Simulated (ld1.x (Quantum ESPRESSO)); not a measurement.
# A TM potential for titanium, from input to tests, part 2 of 2

Aim: build the potential from the settings below, then test how well it stands in for the atom: other configurations, scattering, ghost states and the plane-wave cutoff that it needs.

ld1.x (Quantum ESPRESSO) 7.5; LDA (PZ), scalar-relativistic. Step numbers count through all parts.

### 3 Transferability test

File Ti.test.in:

```
 &input
   title='Ti', zed=22., rel=1, dft='PZ', iswitch=2,
   config='[Ar] 3d2 4s2 4p0'
 /
 &test
   file_pseudo='Ti.UPF', nconf=10,
   configts(1)='3p6 3d2 4s2 4p0',
   configts(2)='3p6 3d2 4s1 4p0',
   configts(3)='3p6 3d2 4s0 4p0',
   configts(4)='3p6 3d1 4s0 4p0',
   configts(5)='3p6 3d2 4s0 4p1',
   configts(6)='3p5 3d2 4s2 4p0',
   configts(7)='3p6 3d2 4s1 4p1',
   configts(8)='3p6 3d2.5 4s1.5 4p0',
   configts(9)='3p6 3d2 4s2 4p0', lsdts(9)=1,
   configts(10)='3p6 3d2 4s1 4p0', lsdts(10)=1
 /
```

On the command line:

```sh
ld1.x < Ti.test.in > Ti.test.out
```

Ti.test.out, the pseudopotential blocks, each with the warnings that came before it:

```text
     Warning: n=2, l=1 expected 0 nodes, found 1
     ---------------------- Testing the pseudopotential ----------------------

     Ti
     scalar relativistic calculation

     atomic number is 22.00   valence charge is 10.00
     dft =PZ   lsd =0 sic =0 latt =0  beta=0.20 tr2=1.0E-14
     mesh =1177 r(mesh) = 100.37945 xmin = -7.00 dx = 0.01250

     n l     nl             e AE (Ry)        e PS (Ry)    De AE-PS (Ry)
     2 1     3P   1( 6.00)       -2.85064       -2.85067        0.00003
     3 2     3D   1( 2.00)       -0.32801       -0.32801        0.00000
     1 0     4S   1( 2.00)       -0.33810       -0.33810        0.00000
     3 1     4P   1( 0.00)       -0.11313       -0.09658       -0.01655  !

     eps = 6.4E-15  iter = 22

     Etot =   -1703.443259 Ry,    -851.721630 Ha,  -23176.526240 eV
     Etotps =   -74.424937 Ry,     -37.212468 Ha,   -1012.602850 eV

     Ekin =      39.517849 Ry,      19.758925 Ha,     537.667729 eV
     Encl =    -174.431317 Ry,     -87.215659 Ha,   -2373.258972 eV
     Ehrt =      59.099317 Ry,      29.549659 Ha,     804.087175 eV
     Ecxc =     -10.015091 Ry,      -5.007545 Ha,    -136.262252 eV
     Epseu=      11.404305 Ry,       5.702152 Ha,     155.163470 eV

     ---------------------- End of pseudopotential test ----------------------

     ---------------------- Testing the pseudopotential ----------------------

     Ti
     scalar relativistic calculation

     atomic number is 22.00   valence charge is 10.00
     dft =PZ   lsd =0 sic =0 latt =0  beta=0.20 tr2=1.0E-14
     mesh =1177 r(mesh) = 100.37945 xmin = -7.00 dx = 0.01250

     n l     nl             e AE (Ry)        e PS (Ry)    De AE-PS (Ry)
     2 1     3P   1( 6.00)       -3.39212       -3.38973       -0.00239
     3 2     3D   1( 2.00)       -0.85556       -0.85540       -0.00016
     1 0     4S   1( 1.00)       -0.77914       -0.77933        0.00019
     3 1     4P   1( 0.00)       -0.49809       -0.46745       -0.03064  !

     eps = 4.8E-15  iter = 22

     Etot =   -1702.889395 Ry,    -851.444697 Ha,  -23168.990524 eV
     Etotps =   -73.870997 Ry,     -36.935498 Ha,   -1005.066111 eV
     dEtot_ae =       0.553865 Ry
     dEtot_ps =       0.553940 Ry,   Delta E=      -0.000075 Ry

     Ekin =      39.813966 Ry,      19.906983 Ha,     541.696608 eV
     Encl =    -169.231587 Ry,     -84.615793 Ha,   -2302.513037 eV
     Ehrt =      54.055594 Ry,      27.027797 Ha,     735.463822 eV
     Ecxc =      -9.689169 Ry,      -4.844585 Ha,    -131.827863 eV
     Epseu=      11.180199 Ry,       5.590100 Ha,     152.114359 eV

     ---------------------- End of pseudopotential test ----------------------

     ---------------------- Testing the pseudopotential ----------------------

     Ti
     scalar relativistic calculation

     atomic number is 22.00   valence charge is 10.00
     dft =PZ   lsd =0 sic =0 latt =0  beta=0.20 tr2=1.0E-14
     mesh =1177 r(mesh) = 100.37945 xmin = -7.00 dx = 0.01250

     n l     nl             e AE (Ry)        e PS (Ry)    De AE-PS (Ry)
     2 1     3P   1( 6.00)       -4.02502       -4.02165       -0.00337
     3 2     3D   1( 2.00)       -1.46451       -1.46594        0.00144
     1 0     4S   1( 0.00)       -1.24472       -1.24753        0.00282
     3 1     4P   1( 0.00)       -0.90742       -0.86071       -0.04671  !

     eps = 3.9E-15  iter = 12

     Etot =   -1701.875119 Ry,    -850.937560 Ha,  -23155.190608 eV
     Etotps =   -72.855612 Ry,     -36.427806 Ha,    -991.251102 eV
     dEtot_ae =       1.568140 Ry
     dEtot_ps =       1.569325 Ry,   Delta E=      -0.001184 Ry

     Ekin =      40.191201 Ry,      20.095600 Ha,     546.829147 eV
     Encl =    -163.163186 Ry,     -81.581593 Ha,   -2219.948244 eV
     Ehrt =      48.706979 Ry,      24.353490 Ha,     662.692209 eV
     Ecxc =      -9.355394 Ry,      -4.677697 Ha,    -127.286624 eV
     Epseu=      10.764789 Ry,       5.382394 Ha,     146.462410 eV

     ---------------------- End of pseudopotential test ----------------------

     ---------------------- Testing the pseudopotential ----------------------

     Ti
     scalar relativistic calculation

     atomic number is 22.00   valence charge is 10.00
     dft =PZ   lsd =0 sic =0 latt =0  beta=0.20 tr2=1.0E-14
     mesh =1177 r(mesh) = 100.37945 xmin = -7.00 dx = 0.01250

     n l     nl             e AE (Ry)        e PS (Ry)    De AE-PS (Ry)
     2 1     3P   1( 6.00)       -5.21228       -5.19235       -0.01994  !
     3 2     3D   1( 1.00)       -2.56755       -2.52987       -0.03769  !
     1 0     4S   1( 0.00)       -1.93342       -1.94010        0.00668  !
     3 1     4P   1( 0.00)       -1.52076       -1.44908       -0.07168  !

     eps = 7.5E-15  iter = 10

     Etot =   -1699.876720 Ry,    -849.938360 Ha,  -23128.000993 eV
     Etotps =   -70.870282 Ry,     -35.435141 Ha,    -964.239312 eV
     dEtot_ae =       3.566540 Ry
     dEtot_ps =       3.554655 Ry,   Delta E=       0.011885 Ry

     Ekin =      36.333127 Ry,      18.166563 Ha,     494.337376 eV
     Encl =    -149.727494 Ry,     -74.863747 Ha,   -2037.146338 eV
     Ehrt =      39.789944 Ry,      19.894972 Ha,     541.369766 eV
     Ecxc =      -8.358121 Ry,      -4.179061 Ha,    -113.718034 eV
     Epseu=      11.092262 Ry,       5.546131 Ha,     150.917918 eV

     ---------------------- End of pseudopotential test ----------------------

     ---------------------- Testing the pseudopotential ----------------------

     Ti
     scalar relativistic calculation

     atomic number is 22.00   valence charge is 10.00
     dft =PZ   lsd =0 sic =0 latt =0  beta=0.20 tr2=1.0E-14
     mesh =1177 r(mesh) = 100.37945 xmin = -7.00 dx = 0.01250

     n l     nl             e AE (Ry)        e PS (Ry)    De AE-PS (Ry)
     2 1     3P   1( 6.00)       -3.48051       -3.49810        0.01759  !
     3 2     3D   1( 2.00)       -0.93596       -0.95727        0.02132  !
     1 0     4S   1( 0.00)       -0.82825       -0.84252        0.01427  !
     3 1     4P   1( 1.00)       -0.54301       -0.52242       -0.02059  !

     eps = 4.0E-16  iter = 14

     Etot =   -1702.606567 Ry,    -851.303284 Ha,  -23165.142465 eV
     Etotps =   -73.555609 Ry,     -36.777805 Ha,   -1000.775050 eV
     dEtot_ae =       0.836692 Ry
     dEtot_ps =       0.869327 Ry,   Delta E=      -0.032635 Ry

     Ekin =      40.487611 Ry,      20.243806 Ha,     550.862017 eV
     Encl =    -168.382870 Ry,     -84.191435 Ha,   -2290.965655 eV
     Ehrt =      53.118111 Ry,      26.559055 Ha,     722.708712 eV
     Ecxc =      -9.605647 Ry,      -4.802824 Ha,    -130.691491 eV
     Epseu=      10.827186 Ry,       5.413593 Ha,     147.311368 eV

     ---------------------- End of pseudopotential test ----------------------

     ---------------------- Testing the pseudopotential ----------------------

     Ti
     scalar relativistic calculation

     atomic number is 22.00   valence charge is 10.00
     dft =PZ   lsd =0 sic =0 latt =0  beta=0.20 tr2=1.0E-14
     mesh =1177 r(mesh) = 100.37945 xmin = -7.00 dx = 0.01250

     n l     nl             e AE (Ry)        e PS (Ry)    De AE-PS (Ry)
     2 1     3P   1( 5.00)       -3.87969       -3.92690        0.04720  !
     3 2     3D   1( 2.00)       -1.25759       -1.25499       -0.00261
     1 0     4S   1( 2.00)       -0.90402       -0.90000       -0.00402
     3 1     4P   1( 0.00)       -0.58504       -0.54626       -0.03879  !

     eps = 1.5E-15  iter = 17

     Etot =   -1700.098482 Ry,    -850.049241 Ha,  -23131.018224 eV
     Etotps =   -71.055116 Ry,     -35.527558 Ha,    -966.754099 eV
     dEtot_ae =       3.344777 Ry
     dEtot_ps =       3.369821 Ry,   Delta E=      -0.025044 Ry

     Ekin =      38.130818 Ry,      19.065409 Ha,     518.796212 eV
     Encl =    -160.538360 Ry,     -80.269180 Ha,   -2184.235664 eV
     Ehrt =      49.906914 Ry,      24.953457 Ha,     679.018151 eV
     Ecxc =      -9.009606 Ry,      -4.504803 Ha,    -122.581938 eV
     Epseu=      10.455119 Ry,       5.227559 Ha,     142.249141 eV

     ---------------------- End of pseudopotential test ----------------------

     ---------------------- Testing the pseudopotential ----------------------

     Ti
     scalar relativistic calculation

     atomic number is 22.00   valence charge is 10.00
     dft =PZ   lsd =0 sic =0 latt =0  beta=0.20 tr2=1.0E-14
     mesh =1177 r(mesh) = 100.37945 xmin = -7.00 dx = 0.01250

     n l     nl             e AE (Ry)        e PS (Ry)    De AE-PS (Ry)
     2 1     3P   1( 6.00)       -2.94890       -2.96620        0.01730  !
     3 2     3D   1( 2.00)       -0.41869       -0.43747        0.01878  !
     1 0     4S   1( 1.00)       -0.39535       -0.40820        0.01285  !
     3 1     4P   1( 1.00)       -0.15882       -0.14922       -0.00960  !

     eps = 4.5E-15  iter = 23

     Etot =   -1703.212747 Ry,    -851.606373 Ha,  -23173.389953 eV
     Etotps =   -74.175142 Ry,     -37.087571 Ha,   -1009.204226 eV
     dEtot_ae =       0.230513 Ry
     dEtot_ps =       0.249794 Ry,   Delta E=      -0.019281 Ry

     Ekin =      40.036303 Ry,      20.018151 Ha,     544.721648 eV
     Encl =    -173.472657 Ry,     -86.736328 Ha,   -2360.215734 eV
     Ehrt =      58.029312 Ry,      29.014656 Ha,     789.529007 eV
     Ecxc =      -9.925113 Ry,      -4.962556 Ha,    -135.038041 eV
     Epseu=      11.157013 Ry,       5.578506 Ha,     151.798894 eV

     ---------------------- End of pseudopotential test ----------------------

     ---------------------- Testing the pseudopotential ----------------------

     Ti
     scalar relativistic calculation

     atomic number is 22.00   valence charge is 10.00
     dft =PZ   lsd =0 sic =0 latt =0  beta=0.20 tr2=1.0E-14
     mesh =1177 r(mesh) = 100.37945 xmin = -7.00 dx = 0.01250

     n l     nl             e AE (Ry)        e PS (Ry)    De AE-PS (Ry)
     2 1     3P   1( 6.00)       -2.71730       -2.71096       -0.00635  !
     3 2     3D   1( 2.50)       -0.22624       -0.22594       -0.00031
     1 0     4S   1( 1.50)       -0.30777       -0.30761       -0.00016
     3 1     4P   1( 0.00)       -0.09798       -0.08379       -0.01419  !

     eps = 8.2E-15  iter = 16

     Etot =   -1703.419478 Ry,    -851.709739 Ha,  -23176.202673 eV
     Etotps =   -74.401195 Ry,     -37.200598 Ha,   -1012.279829 eV
     dEtot_ae =       0.023782 Ry
     dEtot_ps =       0.023742 Ry,   Delta E=       0.000040 Ry

     Ekin =      40.779106 Ry,      20.389553 Ha,     554.828000 eV
     Encl =    -176.359161 Ry,     -88.179581 Ha,   -2399.488625 eV
     Ehrt =      60.274092 Ry,      30.137046 Ha,     820.070800 eV
     Ecxc =     -10.185999 Ry,      -5.093000 Ha,    -138.587581 eV
     Epseu=      11.090767 Ry,       5.545384 Ha,     150.897577 eV

     ---------------------- End of pseudopotential test ----------------------

     ---------------------- Testing the pseudopotential ----------------------

     Ti
     scalar relativistic calculation

     atomic number is 22.00   valence charge is 10.00
     dft =PZ   lsd =1 sic =0 latt =0  beta=0.20 tr2=1.0E-14
     mesh =1177 r(mesh) = 100.37945 xmin = -7.00 dx = 0.01250

     n l     nl             e AE (Ry)        e PS (Ry)    De AE-PS (Ry)
     2 1     3P   1( 3.00)       -2.89215       -2.89806        0.00590  !
     3 2     3D   1( 2.00)       -0.36504       -0.37379        0.00875  !
     1 0     4S   1( 1.00)       -0.35225       -0.35277        0.00052
     3 1     4P   1( 0.00)       -0.11993       -0.10171       -0.01822  !
     2 1     3P   2( 3.00)       -2.77717       -2.76098       -0.01619  !
     3 2     3D   2( 0.00)       -0.26671       -0.25098       -0.01573  !
     1 0     4S   2( 1.00)       -0.31811       -0.31628       -0.00183
     3 1     4P   2( 0.00)       -0.10441       -0.08971       -0.01471  !

     eps = 6.3E-15  iter = 24

     Etot =   -1703.492534 Ry,    -851.746267 Ha,  -23177.196651 eV
     Etotps =   -74.486464 Ry,     -37.243232 Ha,   -1013.439973 eV
     dEtot_ae =      -0.049274 Ry
     dEtot_ps =      -0.061527 Ry,   Delta E=       0.012253 Ry

     Ekin =      39.688994 Ry,      19.844497 Ha,     539.996279 eV
     Encl =    -174.691988 Ry,     -87.345994 Ha,   -2376.805580 eV
     Ehrt =      59.235838 Ry,      29.617919 Ha,     805.944636 eV
     Ecxc =     -10.100533 Ry,      -5.050267 Ha,    -137.424759 eV
     Epseu=      11.381225 Ry,       5.690612 Ha,     154.849450 eV

     ---------------------- End of pseudopotential test ----------------------

     ---------------------- Testing the pseudopotential ----------------------

     Ti
     scalar relativistic calculation

     atomic number is 22.00   valence charge is 10.00
     dft =PZ   lsd =1 sic =0 latt =0  beta=0.20 tr2=1.0E-14
     mesh =1177 r(mesh) = 100.37945 xmin = -7.00 dx = 0.01250

     n l     nl             e AE (Ry)        e PS (Ry)    De AE-PS (Ry)
     2 1     3P   1( 3.00)       -3.43840       -3.44015        0.00176
     3 2     3D   1( 2.00)       -0.90262       -0.91066        0.00804  !
     1 0     4S   1( 1.00)       -0.81733       -0.81774        0.00041
     3 1     4P   1( 0.00)       -0.52682       -0.49242       -0.03440  !
     2 1     3P   2( 3.00)       -3.31064       -3.29025       -0.02040  !
     3 2     3D   2( 0.00)       -0.76977       -0.74894       -0.02083  !
     1 0     4S   2( 0.00)       -0.68997       -0.68576       -0.00421
     3 1     4P   2( 0.00)       -0.42418       -0.39669       -0.02749  !

     eps = 8.1E-16  iter = 19

     Etot =   -1702.980841 Ry,    -851.490421 Ha,  -23170.234717 eV
     Etotps =   -73.977491 Ry,     -36.988746 Ha,   -1006.515041 eV
     dEtot_ae =       0.462418 Ry
     dEtot_ps =       0.447446 Ry,   Delta E=       0.014973 Ry

     Ekin =      39.894597 Ry,      19.947298 Ha,     542.793639 eV
     Encl =    -169.471432 Ry,     -84.735716 Ha,   -2305.776301 eV
     Ehrt =      54.212116 Ry,      27.106058 Ha,     737.593418 eV
     Ecxc =      -9.818028 Ry,      -4.909014 Ha,    -133.581076 eV
     Epseu=      11.205256 Ry,       5.602628 Ha,     152.455279 eV

     ---------------------- End of pseudopotential test ----------------------
```

The tests as a table, with energies relative to 3p6 3d2 4s2 4p0. Spin-polarised rows fill open shells by Hund's rule and count from the unpolarised reference. The frozen-core shift comes from a second all-electron run, not shown, with the core orbitals held at their reference shape; it is that run's ΔE less the relaxed one.

| valence configuration | charge | ΔE all-electron (eV) | error AE − PS (meV) | frozen-core shift (meV) |
| --- | --- | --- | --- | --- |
| 3p6 3d2 4s1 4p0 | +1 | 7.536 | -1.0 | +0.6 |
| 3p6 3d2 4s0 4p0 | +2 | 21.336 | -16 | +2.3 |
| 3p6 3d1 4s0 4p0 | +3 | 48.525 | +162 | +72 |
| 3p6 3d2 4s0 4p1 | +1 | 11.384 | -444 | +1.0 |
| 3p5 3d2 4s2 4p0 | +1 | 45.508 | -341 | +78 |
| 3p6 3d2 4s1 4p1 | 0 | 3.136 | -262 | +0.2 |
| 3p6 3d2.5 4s1.5 4p0 | 0 | 0.324 | +0.5 | +4.7 |
| 3p6 3d2 4s2 4p0 (spin-polarised) | 0 | -0.670 | +167 | +1.1 |
| 3p6 3d2 4s1 4p0 (spin-polarised) | +1 | 6.292 | +204 | +1.7 |

### 4 Logarithmic derivatives

Taken from the files of the generation run. The phase is arctan(r·u′/u) with u = r·R, unwrapped, with energies in Ry. A pole is an energy at which the radial function vanishes at the test radius. The pseudo phase is shifted by a multiple of π to meet the all-electron one at the reference energy. Levels narrower than the energy grid can be missing from the poles. The last column is the largest difference on the grid between −1 and +1 Ry.

| channel | radius (bohr) | reference (Ry) | poles AE | poles PS | window around the reference with phases within 0.05 rad (Ry) | largest difference near zero (rad) |
| --- | --- | --- | --- | --- | --- | --- |
| s | 3.50 | -0.34 | -4.58, 0.50, 4.92 | 0.48, 3.60 | -4.6 to 1.4 | 0.018 |
| p | 3.50 | -2.85 | 1.13 | 1.30 | n/a | n/a |
| d | 3.50 | -0.33 | -0.24, 2.26 | -0.24, 2.73 | below 0.4 | 0.459 |

Phases (rad) along the scan:

```tsv
E (Ry)	d AE	d PS	s AE	s PS
-5.00	1.443	1.443	4.576	1.435
-4.48	1.436	1.436	1.429	1.426
-3.96	1.427	1.427	1.416	1.415
-3.44	1.417	1.417	1.402	1.401
-2.92	1.404	1.404	1.383	1.383
-2.40	1.386	1.387	1.357	1.357
-1.88	1.362	1.363	1.316	1.315
-1.36	1.323	1.325	1.236	1.235
-0.84	1.240	1.243	0.997	0.995
-0.32	-1.180	-1.180	-0.666	-0.667
0.20	-1.962	-1.936	-1.460	-1.464
0.72	-2.729	-2.472	-1.624	-1.635
1.24	-4.291	-4.057	-1.735	-1.770
1.76	-4.600	-4.509	-1.904	-2.100
2.28	-4.716	-4.646	-2.557	-4.034
2.80	-4.802	-4.721	-4.170	-4.545
3.32	-4.915	-4.780	-4.503	-4.670
3.84	-5.241	-4.848	-4.611	-4.745
4.36	-7.090	-4.962	-4.669	-4.825
4.88	-7.626	-5.339	-4.709	-4.987
```

### 5 Cutoff and ghost test in a Bessel basis

This step uses the generator's waves and projectors in a separate script. Basis: spherical Bessel functions vanishing at 20 bohr, q² up to the cutoff; potential fixed at the reference.

All-electron valence levels (Ry): 4s -0.3381, 3p -2.8506, 4p -0.1131, 3d -0.3280. The lowest levels of each channel (Ry) by cutoff; the last column sums, over occupied levels, occupation times the distance from the level at 400 Ry. A positive value at high cutoff is not a bound level.

```tsv
cutoff (Ry)	s #1	s #2	p #1	p #2	d #1	f #1	Σ f·Δε (mRy)
8	-1.3953	-0.3352	-1.6837	-0.0547	0.0380	0.1061	7739.7
15	-3.7272	-0.3380	-2.5388	-0.0802	0.0109	0.1061	2548.8
30	-4.7377	-0.3381	-2.8365	-0.0950	-0.2937	0.1061	153.8
45	-4.7572	-0.3381	-2.8492	-0.0965	-0.3275	0.1061	9.9
70	-4.7584	-0.3381	-2.8502	-0.0965	-0.3279	0.1061	3.2
80	-4.7585	-0.3381	-2.8505	-0.0965	-0.3280	0.1061	1.0
100	-4.7586	-0.3381	-2.8506	-0.0966	-0.3280	0.1061	0.1
400	-4.7586	-0.3381	-2.8507	-0.0966	-0.3280	0.1061	0.0
```

The sum stays within 10 mRy from 45 Ry and within 1 mRy from 80 Ry. The sum leaves out empty levels, which can need more. Ghost test: ghost state, bound below the all-electron valence or empty levels of the same l: s at -64.7 eV.

### 6 What came out

The summary covers parts 1 to 2.

| quantity | value |
| --- | --- |
| cutoffs for 10 and 1 mRy, occupied levels | 45 Ry and 80 Ry |
| bound ghosts | s at -64.74 eV |
| largest test error (AE − PS), unpolarised tests | -444 meV, for 3p6 3d2 4s0 4p1 |
| largest phase difference near zero energy, channels read | 0.459 rad |

What this shows: It has a bound ghost (s), a state that the atom doesn't have, and that rules the file out. Close by lies the frozen 3s level (-62.3 eV). The worst unpolarised test, 3p6 3d2 4s0 4p1, is off by 444 meV on 11.4 eV; by total energies transferability rates as poor. Freezing the core alone would shift it much less, so the error comes from the pseudisation. The potential is of middling hardness: the looser tolerance needs 45 Ry. The slowest occupied level is 3p: taken alone it needs 70 Ry to come within 1 mRy, against 45 Ry for 3d. Near zero energy the largest phase difference among the channels read is 0.46 rad, in the d channel. All of this concerns the isolated atom, not yet a solid.

Cost: the calculation behind this took 3.3 s on one thread (processor not recorded).
